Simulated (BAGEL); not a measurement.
# HF/STO-3G (density fitting with qzvpp-jkfit) run of CH4FGa (SMILES [CH3][GaH][F])

Aim: the energy change on altering one bond length of CH4FGa at HF/STO-3G (density fitting with qzvpp-jkfit), from 2 runs. 

The calculation is run with BAGEL 1.2.2.

2 further runs of the same task are left out: 1 that didn't finish, 1 set aside as unsound or not needed.

### 1 The structure to begin with

CH4FGa has 7 atoms, charge 0, and is taken as a singlet. As SMILES, `[CH3][GaH][F]`. Geometry: relaxed at PBE0-D4/def2-TZVP.

Bond lengths: C1–Ga2 1.950 Å, Ga2–F3 1.767 Å, C1–H4 1.093 Å, C1–H5 1.091 Å, C1–H6 1.091 Å, Ga2–H7 1.559 Å. Angles: C1–Ga2–F3 114.1°, C1–Ga2–H7 133.5°, F3–Ga2–H7 112.5°, Ga2–C1–H4 109.4°, Ga2–C1–H5 110.1°, Ga2–C1–H6 111.7°, H4–C1–H5 108.0°, H4–C1–H6 107.9°, H5–C1–H6 109.6°.

### 2 A single-point energy at HF/STO-3G (density fitting with qzvpp-jkfit)

The input, input.json:

```json
{ "bagel" : [

{
  "title" : "molecule",
  "basis" : "sto-3g",
  "df_basis" : "qzvpp-jkfit",
  "angstrom" : "true",
  "geometry" : [
    { "atom" : "C", "xyz" : [   -0.636400,    0.652900,   -0.190800 ] },
    { "atom" : "Ga", "xyz" : [    0.635100,   -0.796500,    0.098700 ] },
    { "atom" : "F", "xyz" : [    1.908900,   -0.415700,    1.262200 ] },
    { "atom" : "H", "xyz" : [   -1.465200,    0.555000,    0.515700 ] },
    { "atom" : "H", "xyz" : [   -0.154100,    1.614900,   -0.013500 ] },
    { "atom" : "H", "xyz" : [   -1.050800,    0.631100,   -1.199700 ] },
    { "atom" : "H", "xyz" : [    0.762400,   -2.241700,   -0.472600 ] }
  ]
},
{
  "title" : "hf"
},
{
  "title" : "print",
  "file" : "orbitals.molden",
  "orbitals" : "true"
}

]}
```

Launch:

```
$ BAGEL_NUM_THREADS=1 BAGEL input.json > input.out
```

The program printed:

```text
* using 1 threads per process

  ===============================================================
  ===============================================================

  *** Geometry ***

  { "atom" : "C", "xyz" : [     -1.202622,      1.233802,     -0.360560 ] },
  { "atom" : "Ga", "xyz" : [      1.200165,     -1.505167,      0.186516 ] },
  { "atom" : "F", "xyz" : [      3.607298,     -0.785559,      2.385212 ] },
  { "atom" : "H", "xyz" : [     -2.768827,      1.048798,      0.974532 ] },
  { "atom" : "H", "xyz" : [     -0.291207,      3.051719,     -0.025511 ] },
  { "atom" : "H", "xyz" : [     -1.985724,      1.192606,     -2.267104 ] },
  { "atom" : "H", "xyz" : [      1.440727,     -4.236199,     -0.893085 ] },

  Number of auxiliary basis functions:      490

  Since a DF basis is specified, we compute 2- and 3-index integrals:
    o Being stored without compression. Storage requirement is 0.004 GB

  Number of basis functions:       32
  Number of electrons      :       50

    * METHOD: MOLECULE                             0.18

  *** RHF ***

  === Nuclear Repulsion ===
   189.8512506167

      * DIIS with orbital gradients will be used.

  === RHF iteration (sto-3g) ===
      0      -2038.56666131          0.01260737           0.02
      1      -2038.64074696          0.00448245           0.02
      2      -2038.64837172          0.00111186           0.02
      3      -2038.64927223          0.00031844           0.02
      4      -2038.64938494          0.00015083           0.02
      5      -2038.64941828          0.00006253           0.02
      6      -2038.64942341          0.00004625           0.02
      7      -2038.64942845          0.00002596           0.02
      8      -2038.64943032          0.00001044           0.02
      9      -2038.64943058          0.00000441           0.02
     10      -2038.64943061          0.00000194           0.02
     11      -2038.64943062          0.00000101           0.02
     12      -2038.64943062          0.00000066           0.02
     13      -2038.64943062          0.00000050           0.02
     14      -2038.64943062          0.00000033           0.02
     15      -2038.64943062          0.00000021           0.02
     16      -2038.64943062          0.00000011           0.02
     17      -2038.64943062          0.00000006           0.02
     18      -2038.64943062          0.00000004           0.02
     19      -2038.64943062          0.00000003           0.02
     20      -2038.64943062          0.00000001           0.02
     21      -2038.64943062          0.00000001           0.02
    * SCF iteration converged.

    * Permanent dipole moment:
           (    0.315913,     0.045150,     0.250992) a.u.

    * METHOD: HF                                   0.57

    * METHOD: PRINT                                0.00

  ===============================================================
```

Run time: 0.87 s. Hardware: 1 thread of Arm Neoverse V1, shared host.

### 3 The distorted shape, same level

The input, input.json:

```json
{ "bagel" : [

{
  "title" : "molecule",
  "basis" : "sto-3g",
  "df_basis" : "qzvpp-jkfit",
  "angstrom" : "true",
  "geometry" : [
    { "atom" : "C", "xyz" : [      -0.387750,       0.682271,      -0.402758 ] },
    { "atom" : "Ga", "xyz" : [       0.883750,      -0.767129,      -0.113258 ] },
    { "atom" : "F", "xyz" : [       2.157550,      -0.386329,       1.050242 ] },
    { "atom" : "H", "xyz" : [      -1.465200,       0.555000,       0.515700 ] },
    { "atom" : "H", "xyz" : [       0.094550,       1.644271,      -0.225458 ] },
    { "atom" : "H", "xyz" : [      -0.802150,       0.660471,      -1.411658 ] },
    { "atom" : "H", "xyz" : [       1.011050,      -2.212329,      -0.684558 ] }
  ]
},

{ "title" : "hf", "charge" : 0 },

{ "title" : "print", "file" : "orbitals.molden", "orbitals" : "true" }

]}
```

Launch:

```
$ BAGEL_NUM_THREADS=1 BAGEL input.json > input.out
```

The program printed:

```text
* using 1 threads per process

  ===============================================================
  ===============================================================

  *** Geometry ***

  { "atom" : "C", "xyz" : [     -0.732741,      1.289305,     -0.761102 ] },
  { "atom" : "Ga", "xyz" : [      1.670045,     -1.449664,     -0.214027 ] },
  { "atom" : "F", "xyz" : [      4.077179,     -0.730056,      1.984670 ] },
  { "atom" : "H", "xyz" : [     -2.768827,      1.048798,      0.974532 ] },
  { "atom" : "H", "xyz" : [      0.178674,      3.107222,     -0.426054 ] },
  { "atom" : "H", "xyz" : [     -1.515844,      1.248109,     -2.667647 ] },
  { "atom" : "H", "xyz" : [      1.910608,     -4.180696,     -1.293627 ] },

  Number of auxiliary basis functions:      490

  Since a DF basis is specified, we compute 2- and 3-index integrals:
    o Being stored without compression. Storage requirement is 0.004 GB

  Number of basis functions:       32
  Number of electrons      :       50

    * METHOD: MOLECULE                             0.18

  *** RHF ***

  === Nuclear Repulsion ===
   188.4744639627

      * DIIS with orbital gradients will be used.

  === RHF iteration (sto-3g) ===
      0      -2038.50453163          0.01292124           0.02
      1      -2038.58051867          0.00477224           0.02
      2      -2038.58889495          0.00118350           0.02
      3      -2038.58988315          0.00033485           0.02
      4      -2038.58999407          0.00017495           0.02
      5      -2038.59003437          0.00007432           0.02
      6      -2038.59004249          0.00004993           0.02
      7      -2038.59004816          0.00003033           0.02
      8      -2038.59005089          0.00001351           0.02
      9      -2038.59005137          0.00000700           0.02
     10      -2038.59005146          0.00000452           0.02
     11      -2038.59005151          0.00000322           0.02
     12      -2038.59005153          0.00000233           0.02
     13      -2038.59005155          0.00000140           0.02
     14      -2038.59005156          0.00000056           0.02
     15      -2038.59005156          0.00000036           0.02
     16      -2038.59005156          0.00000026           0.02
     17      -2038.59005156          0.00000016           0.02
     18      -2038.59005156          0.00000009           0.02
     19      -2038.59005156          0.00000005           0.02
     20      -2038.59005156          0.00000003           0.02
     21      -2038.59005156          0.00000002           0.02
     22      -2038.59005156          0.00000002           0.02
     23      -2038.59005156          0.00000001           0.02
     24      -2038.59005156          0.00000001           0.02
    * SCF iteration converged.

    * Permanent dipole moment:
           (    0.285958,     0.033231,     0.285873) a.u.

    * METHOD: HF                                   0.65

    * METHOD: PRINT                                0.00

  ===============================================================
```

Wall time 0.97 s (1 thread of Arm Neoverse V1, shared host).

### 4 Outcome

Level: HF/STO-3G (density fitting with qzvpp-jkfit).

| quantity | value |
| --- | --- |
| first shape: total energy | -2038.64943 Eh |
| first shape: dipole moment | 1.03 D |
| first shape: HOMO energy | -7.20 eV |
| first shape: LUMO energy | 5.31 eV |
| first shape: HOMO–LUMO gap | 12.52 eV |
| distorted shape: total energy | -2038.59005 Eh |
| distorted shape: dipole moment | 1.03 D |
| distorted shape: HOMO energy | -7.24 eV |
| distorted shape: LUMO energy | 5.23 eV |
| distorted shape: HOMO–LUMO gap | 12.47 eV |
| energy change with the C1–H4 bond stretched from 1.093 to 1.421 Å | 1.616 eV |

With the C1–H4 bond stretched from 1.093 to 1.421 Å the energy rises by 1.62 eV (156 kJ/mol). The first shape isn't relaxed at this level, so the change isn't measured from a minimum. The minimal basis adds a large error of its own.
